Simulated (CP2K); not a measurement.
# CdH2S2 (SMILES [SH][Cd][SH]), step by step, part 2 of 2

CP2K 2026.2. Earlier steps stand in the parts before.

## Step 3: Vibrational wavenumbers at PM6 (run 2)

The input, calc.py:

```python
import numpy as np
from ase import Atoms
from ase.calculators.cp2k import CP2K
from ase.vibrations import Vibrations
from ase.thermochemistry import IdealGasThermo

atoms = Atoms(['S', 'Cd', 'S', 'H', 'H'],
              positions=[(8.444069, 8.000169, 8.885339),
                         (9.220927, 9.616687, 10.471711),
                         (10.006513, 11.235196, 12.051662),
                         (7.987923, 8.950250, 8.034149),
                         (11.236901, 11.297296, 11.488283)])
atoms.set_cell([19.2, 19.3, 20.0])
atoms.center()
cp2k_input = """
&FORCE_EVAL
   METHOD Quickstep
   &DFT
      &QS
         METHOD PM6
         EPS_DEFAULT 1.0E-10
         &SE
            &COULOMB
               CUTOFF [angstrom] 50
               RC_RANGE [angstrom] 0
            &END COULOMB
            &EXCHANGE
               CUTOFF [angstrom] 50
               RC_RANGE [angstrom] 0
            &END EXCHANGE
         &END SE
      &END QS
      &POISSON
         PERIODIC NONE
         POISSON_SOLVER ANALYTIC
      &END POISSON
      &SCF
         SCF_GUESS ATOMIC
         EPS_SCF 1.0E-08
         MAX_SCF 100
         &DIAGONALIZATION
            ALGORITHM STANDARD
         &END DIAGONALIZATION
         &MIXING
            METHOD DIRECT_P_MIXING
            ALPHA 0.4
         &END MIXING
      &END SCF
      &PRINT
         &MOMENTS
            PERIODIC F
            REFERENCE COM
            MAX_MOMENT 1
         &END MOMENTS
         &MULLIKEN OFF
         &END MULLIKEN
         &HIRSHFELD OFF
         &END HIRSHFELD
      &END PRINT
   &END DFT
   &SUBSYS
   &END SUBSYS
&END FORCE_EVAL
"""
calc = CP2K(command="cp2k.psmp -s", label="molecule", inp=cp2k_input, basis_set=None, basis_set_file=None, potential_file=None, pseudo_potential=None, xc=None, cutoff=None, max_scf=None, charge=None, uks=False,
            force_eval_method=None, print_level="LOW", poisson_solver=None, stress_tensor=False)
atoms.calc = calc
energy = atoms.get_potential_energy()
print(f"energy {energy:.6f} eV")
vib = Vibrations(atoms, delta=0.02)
vib.run()
vib.summary()
modes = vib.get_energies()[-9:]
thermo = IdealGasThermo(vib_energies=modes, potentialenergy=energy, atoms=atoms, geometry="nonlinear", symmetrynumber=1, spin=0, ignore_imag_modes=True)
thermo.get_gibbs_energy(temperature=200, pressure=101325.0)
```

Run with:

```sh
$ OMP_NUM_THREADS=1 python calc.py
```

Standard output:

```text
energy -399.929481 eV
---------------------
  #    meV     cm^-1
---------------------
  0    1.0i      7.8i
  1    0.1i      1.1i
  2    0.0i      0.1i
  3    0.0       0.0
  4    0.0       0.2
  5    1.2       9.5
  6    6.9      55.4
  7    7.2      58.4
  8    7.3      58.9
  9   26.0     209.4
 10   34.3     276.3
 11   66.8     538.6
 12   67.3     542.9
 13  333.7    2691.6
 14  333.8    2692.4
---------------------
Zero-point energy: 0.442 eV
Enthalpy components at T = 200.00 K:
===============================
Enthalpy components at T = 200.00 K:
===============================
E_pot               -399.929 eV
E_ZPE                  0.442 eV
Cv_trans (0->T)        0.026 eV
Cv_rot (0->T)          0.026 eV
Cv_vib (0->T)          0.057 eV
-------------------------------
U                   -399.379 eV
===============================
(C_v -> C_p)           0.017 eV
-------------------------------
H                   -399.362 eV
===============================

Entropy components at T = 200.00 K and P = 101325.0 Pa:
=================================================
{"":15s}{"S":13s}     {"T*S:13s}
S_trans (1 bar)    0.0017124 eV/K        0.342 eV
S_rot              0.0010190 eV/K        0.204 eV
S_elec             0.0000000 eV/K        0.000 eV
S_vib              0.0006044 eV/K        0.121 eV
S (1 bar -> P)    -0.0000011 eV/K       -0.000 eV
-------------------------------------------------
S                  0.0033346 eV/K        0.667 eV
=================================================

Free energy components at T = 200.00 K and P = 101325.0 Pa:
=======================
    H       -399.362 eV
 -T*S         -0.667 eV
-----------------------
    G       -400.028 eV
=======================
```

molecule.out:

```text
CP2K| version string:                                       CP2K version 2026.2
 CP2K| Input file name                                              molecule.inp

 GLOBAL| Basis set file name                                           BASIS_SET
 GLOBAL| Potential file name                                           POTENTIAL
 GLOBAL| Coordinate file name                                      __STD_INPUT__
 GLOBAL| Method name                                                        CP2K
 GLOBAL| Project name                                                   molecule
 GLOBAL| Run type                                                   ENERGY_FORCE
 GLOBAL| FFT library                                                       FFTW3
 GLOBAL| Diagonalization library                                       ScaLAPACK
 GLOBAL| Global print level                                                  LOW
 GLOBAL| Total number of message passing processes                             1
 GLOBAL| Number of threads for this process                                    1
 GLOBAL| CPU model name                          AMD EPYC 7R43 64-Core Processor

 GENERATE|  Preliminary Number of Bonds generated:                             0
 GENERATE|  Achieved consistency in connectivity generation.

 *** WARNING in qs_kind_types.F:2264 :: Information provided in the input ***
 *** file regarding BASIS for KIND <S> will be ignored!                   ***

 *** WARNING in qs_kind_types.F:2264 :: Information provided in the input ***
 *** file regarding BASIS for KIND <Cd> will be ignored!                  ***

 *** WARNING in qs_kind_types.F:2264 :: Information provided in the input ***
 *** file regarding BASIS for KIND <H> will be ignored!                   ***

                                   2008 - 2015

 SEMIEMPIRICAL|                             Coulomb Integral cutoff/taper values
 SEMIEMPIRICAL| Cutoff [a.u.]                                             94.486
 SEMIEMPIRICAL| Taper  [a.u.]                                             94.486
 SEMIEMPIRICAL| Range  [a.u.]                                              0.000

 SEMIEMPIRICAL|                            Exchange Integral cutoff/taper values
 SEMIEMPIRICAL| Cutoff [a.u.]                                             94.486
 SEMIEMPIRICAL| Taper  [a.u.]                                             94.486
 SEMIEMPIRICAL| Range  [a.u.]                                              0.000

 TOTAL NUMBERS AND MAXIMUM NUMBERS

  Total number of            - Atomic kinds:                                   3
                             - Atoms:                                          5
                             - Shell sets:                                    10
                             - Shells:                                        10
                             - Primitive Cartesian functions:                 60
                             - Cartesian basis functions:                     26
                             - Spherical basis functions:                     24

  Maximum angular momentum of the orbital basis functions:                     2

 SCF PARAMETERS         Density guess:                                    ATOMIC
                        --------------------------------------------------------
                        max_scf:                                             100
                        max_scf_history:                                       0
                        max_diis:                                              4
                        --------------------------------------------------------
                        eps_scf:                                        1.00E-08
                        eps_scf_history:                                0.00E+00
                        eps_diis:                                       1.00E-01
                        eps_eigval:                                     1.00E-05
                        --------------------------------------------------------
                        level_shift [a.u.]:                             0.000000
                        --------------------------------------------------------
                        Mixing method:                           DIRECT_P_MIXING
                        --------------------------------------------------------
                        No outer SCF

 Extrapolation method: initial_guess

[... 9 lines left out ...]
  Step     Update method      Time    Convergence         Total energy    Change
[... 55 lines left out ...]
  *** SCF run converged in    53 steps ***
[... 6 lines left out ...]
  Total energy [eV]:                                         -399.92948064327794
[... 2 lines left out ...]
  Heat of formation [kcal/mol]:                                 2.32746615742412
[... 1 line left out ...]
 SE_DIPOLE| Dipole type                                             non-periodic
 SE_DIPOLE| Moment [a.u.]          -0.17730354      -0.23974792       0.33345641
 SE_DIPOLE| Moment [Debye]         -0.45066059      -0.60937837       0.84756156
 SE_DIPOLE| Derivative [a.u.]       0.00000000       0.00000000       0.00000000
[... 14 lines left out ...]
  Step     Update method      Time    Convergence         Total energy    Change
[... 58 lines left out ...]
  *** SCF run converged in    56 steps ***
[... 6 lines left out ...]
  Total energy [eV]:                                         -399.92877562654661
[... 2 lines left out ...]
  Heat of formation [kcal/mol]:                                 2.34372423076741
[... 1 line left out ...]
 SE_DIPOLE| Dipole type                                             non-periodic
 SE_DIPOLE| Moment [a.u.]          -0.20069133      -0.23619188       0.33396792
 SE_DIPOLE| Moment [Debye]         -0.51010643      -0.60033983       0.84886171
 SE_DIPOLE| Derivative [a.u.]       0.00000000       0.00000000       0.00000000
[... 14 lines left out ...]
  Step     Update method      Time    Convergence         Total energy    Change
[... 75 lines left out ...]
  *** SCF run converged in    73 steps ***
[... 6 lines left out ...]
  Total energy [eV]:                                         -399.92876167874675
[... 2 lines left out ...]
  Heat of formation [kcal/mol]:                                 2.34404587469848
[... 1 line left out ...]
 SE_DIPOLE| Dipole type                                             non-periodic
 SE_DIPOLE| Moment [a.u.]          -0.15373542      -0.24318333       0.33310701
 SE_DIPOLE| Moment [Debye]         -0.39075642      -0.61811030       0.84667348
 SE_DIPOLE| Derivative [a.u.]       0.00000000       0.00000000       0.00000000
[... 1 line left out ...]
 ENERGY| Total FORCE_EVAL ( QS ) energy [hartree]            -14.697112200796365

 Extrapolation method: ASPC

 Number of electrons:                                                         16
 Number of occupied orbitals:                                                  8
 Number of molecular orbitals:                                                 8

 Number of orbital functions:                                                 24
 Number of independent orbital functions:                                     24

 SCF WAVEFUNCTION OPTIMIZATION

  Step     Update method      Time    Convergence         Total energy    Change
  ------------------------------------------------------------------------------
     1 P_Mix/Diag. 0.40E+00    0.0     0.02462421       -14.6959201960 -1.47E+01
     2 P_Mix/Diag. 0.40E+00    0.0     0.02014328       -14.6961709839 -2.51E-04
     3 DIIS/Diag.  0.19E-02    0.0     0.03533401       -14.6963805959 -2.10E-04
     4 DIIS/Diag.  0.67E-03    0.0     0.00166174       -14.6970066053 -6.26E-04
     5 DIIS/Diag.  0.88E-03    0.0     0.00102643       -14.6969943994  1.22E-05
     6 DIIS/Diag.  0.71E-03    0.0     0.00621786       -14.6970020062 -7.61E-06
     7 DIIS/Diag.  0.19E-03    0.0     0.00099414       -14.6970214302 -1.94E-05
     8 DIIS/Diag.  0.14E-03    0.0     0.00171075       -14.6970220086 -5.78E-07
     9 DIIS/Diag.  0.55E-04    0.0     0.00063944       -14.6970225049 -4.96E-07
    10 DIIS/Diag.  0.21E-04    0.0     0.00020522       -14.6970225689 -6.39E-08
    11 DIIS/Diag.  0.85E-05    0.0     0.00009894       -14.6970225758 -6.90E-09
    12 DIIS/Diag.  0.43E-05    0.0     0.00002942       -14.6970225773 -1.57E-09
    13 DIIS/Diag.  0.15E-05    0.0     0.00001121       -14.6970225776 -3.10E-10
    14 DIIS/Diag.  0.65E-06    0.0     0.00000267       -14.6970225777 -4.47E-11
    15 DIIS/Diag.  0.47E-06    0.0     0.00000316       -14.6970225777 -6.58E-12
    16 DIIS/Diag.  0.23E-06    0.0     0.00000129       -14.6970225777 -5.48E-12
    17 DIIS/Diag.  0.24E-06    0.0     0.00000093       -14.6970225777 -2.22E-13
    18 DIIS/Diag.  0.13E-06    0.0     0.00000034       -14.6970225777 -7.00E-13
    19 DIIS/Diag.  0.11E-06    0.0     0.00000062       -14.6970225777 -1.17E-13
    20 DIIS/Diag.  0.12E-06    0.0     0.00000024       -14.6970225777  8.53E-14
    21 DIIS/Diag.  0.10E-06    0.0     0.00000019       -14.6970225777 -7.46E-14
    22 DIIS/Diag.  0.82E-07    0.0     0.00000007       -14.6970225777 -6.39E-14
    23 DIIS/Diag.  0.73E-07    0.0     0.00000007       -14.6970225777 -4.09E-14
    24 DIIS/Diag.  0.68E-07    0.0     0.00000008       -14.6970225777 -1.78E-15
    25 DIIS/Diag.  0.58E-07    0.0     0.00000007       -14.6970225777 -2.49E-14
    26 DIIS/Diag.  0.50E-07    0.0     0.00000005       -14.6970225777 -1.42E-14
    27 DIIS/Diag.  0.45E-07    0.0     0.00000004       -14.6970225777  0.00E+00
    28 DIIS/Diag.  0.40E-07    0.0     0.00000004       -14.6970225777 -1.95E-14
    29 DIIS/Diag.  0.35E-07    0.0     0.00000004       -14.6970225777  7.11E-15
    30 DIIS/Diag.  0.30E-07    0.0     0.00000003       -14.6970225777 -1.78E-15
    31 DIIS/Diag.  0.27E-07    0.0     0.00000003       -14.6970225777 -2.13E-14
    32 DIIS/Diag.  0.24E-07    0.0     0.00000003       -14.6970225777  5.33E-15
    33 DIIS/Diag.  0.21E-07    0.0     0.00000002       -14.6970225777  1.78E-15
    34 DIIS/Diag.  0.19E-07    0.0     0.00000002       -14.6970225777  7.11E-15
    35 DIIS/Diag.  0.16E-07    0.0     0.00000002       -14.6970225777 -1.78E-14
    36 DIIS/Diag.  0.15E-07    0.0     0.00000002       -14.6970225777  3.55E-15
    37 DIIS/Diag.  0.13E-07    0.0     0.00000001       -14.6970225777  1.24E-14
    38 DIIS/Diag.  0.11E-07    0.0     0.00000001       -14.6970225777 -2.66E-14
    39 DIIS/Diag.  0.10E-07    0.0     0.00000001       -14.6970225777  2.13E-14
    40 DIIS/Diag.  0.89E-08    0.0     9.4000E-09       -14.6970225777 -7.11E-15

  *** SCF run converged in    40 steps ***

  Core-core repulsion energy [eV]:                            374.35177163174751
  Core Hamiltonian energy [eV]:                              -617.74645036646382
  Two-electron integral energy [eV]:                         -313.06328835110605
  Electronic energy [eV]:                                    -774.27809454201690

  Total energy [eV]:                                         -399.92632291026928

  Atomic reference energy [eV]:                               400.03040912034561
  Heat of formation [kcal/mol]:                                 2.40028521628056

 SE_DIPOLE| Dipole type                                             non-periodic
 SE_DIPOLE| Moment [a.u.]          -0.17243809      -0.25418737       0.34361901
 SE_DIPOLE| Moment [Debye]         -0.43829385      -0.64607980       0.87339233
 SE_DIPOLE| Derivative [a.u.]       0.00000000       0.00000000       0.00000000

 ENERGY| Total FORCE_EVAL ( QS ) energy [hartree]            -14.697022577700018

 Extrapolation method: ASPC

 Number of electrons:                                                         16
 Number of occupied orbitals:                                                  8
 Number of molecular orbitals:                                                 8

 Number of orbital functions:                                                 24
 Number of independent orbital functions:                                     24

 SCF WAVEFUNCTION OPTIMIZATION

  Step     Update method      Time    Convergence         Total energy    Change
  ------------------------------------------------------------------------------
     1 P_Mix/Diag. 0.40E+00    0.0     0.02571537       -14.6954038516 -1.47E+01
     2 P_Mix/Diag. 0.40E+00    0.0     0.02098770       -14.6958014627 -3.98E-04
     3 DIIS/Diag.  0.22E-02    0.0     0.03532704       -14.6961217285 -3.20E-04
     4 DIIS/Diag.  0.76E-03    0.0     0.00161231       -14.6970049606 -8.83E-04
     5 DIIS/Diag.  0.11E-02    0.0     0.00103050       -14.6
```

Wall time 6.9 s (1 thread of AMD EPYC 7R43 (Zen 3), shared host); peak memory 0.18 GiB.

## Step 4: Results

What follows sums up all 2 parts.

| quantity | value |
| --- | --- |
| run 1, PM6: total energy at the end | -14.69714 Eh |
| run 1, PM6: dipole moment | 1.14 D |
| run 1, PM6: heat of formation | 2.3 kcal/mol |
| run 2, PM6: lowest harmonic wavenumber | 55 cm⁻¹ |
| run 2, PM6: highest harmonic wavenumber | 2692 cm⁻¹ |
| run 2, PM6: zero-point energy | 42.6 kJ/mol |

The program (run 2, PM6) took a symmetry number of 1 where this shape has 2, so the entropy in its output is too high by R ln(2/1) = 1.38 cal/(mol K). The optimisation (run 1, PM6) took 17 steps. All 9 modes (run 2, PM6) are real, so the shape is a minimum at this level.
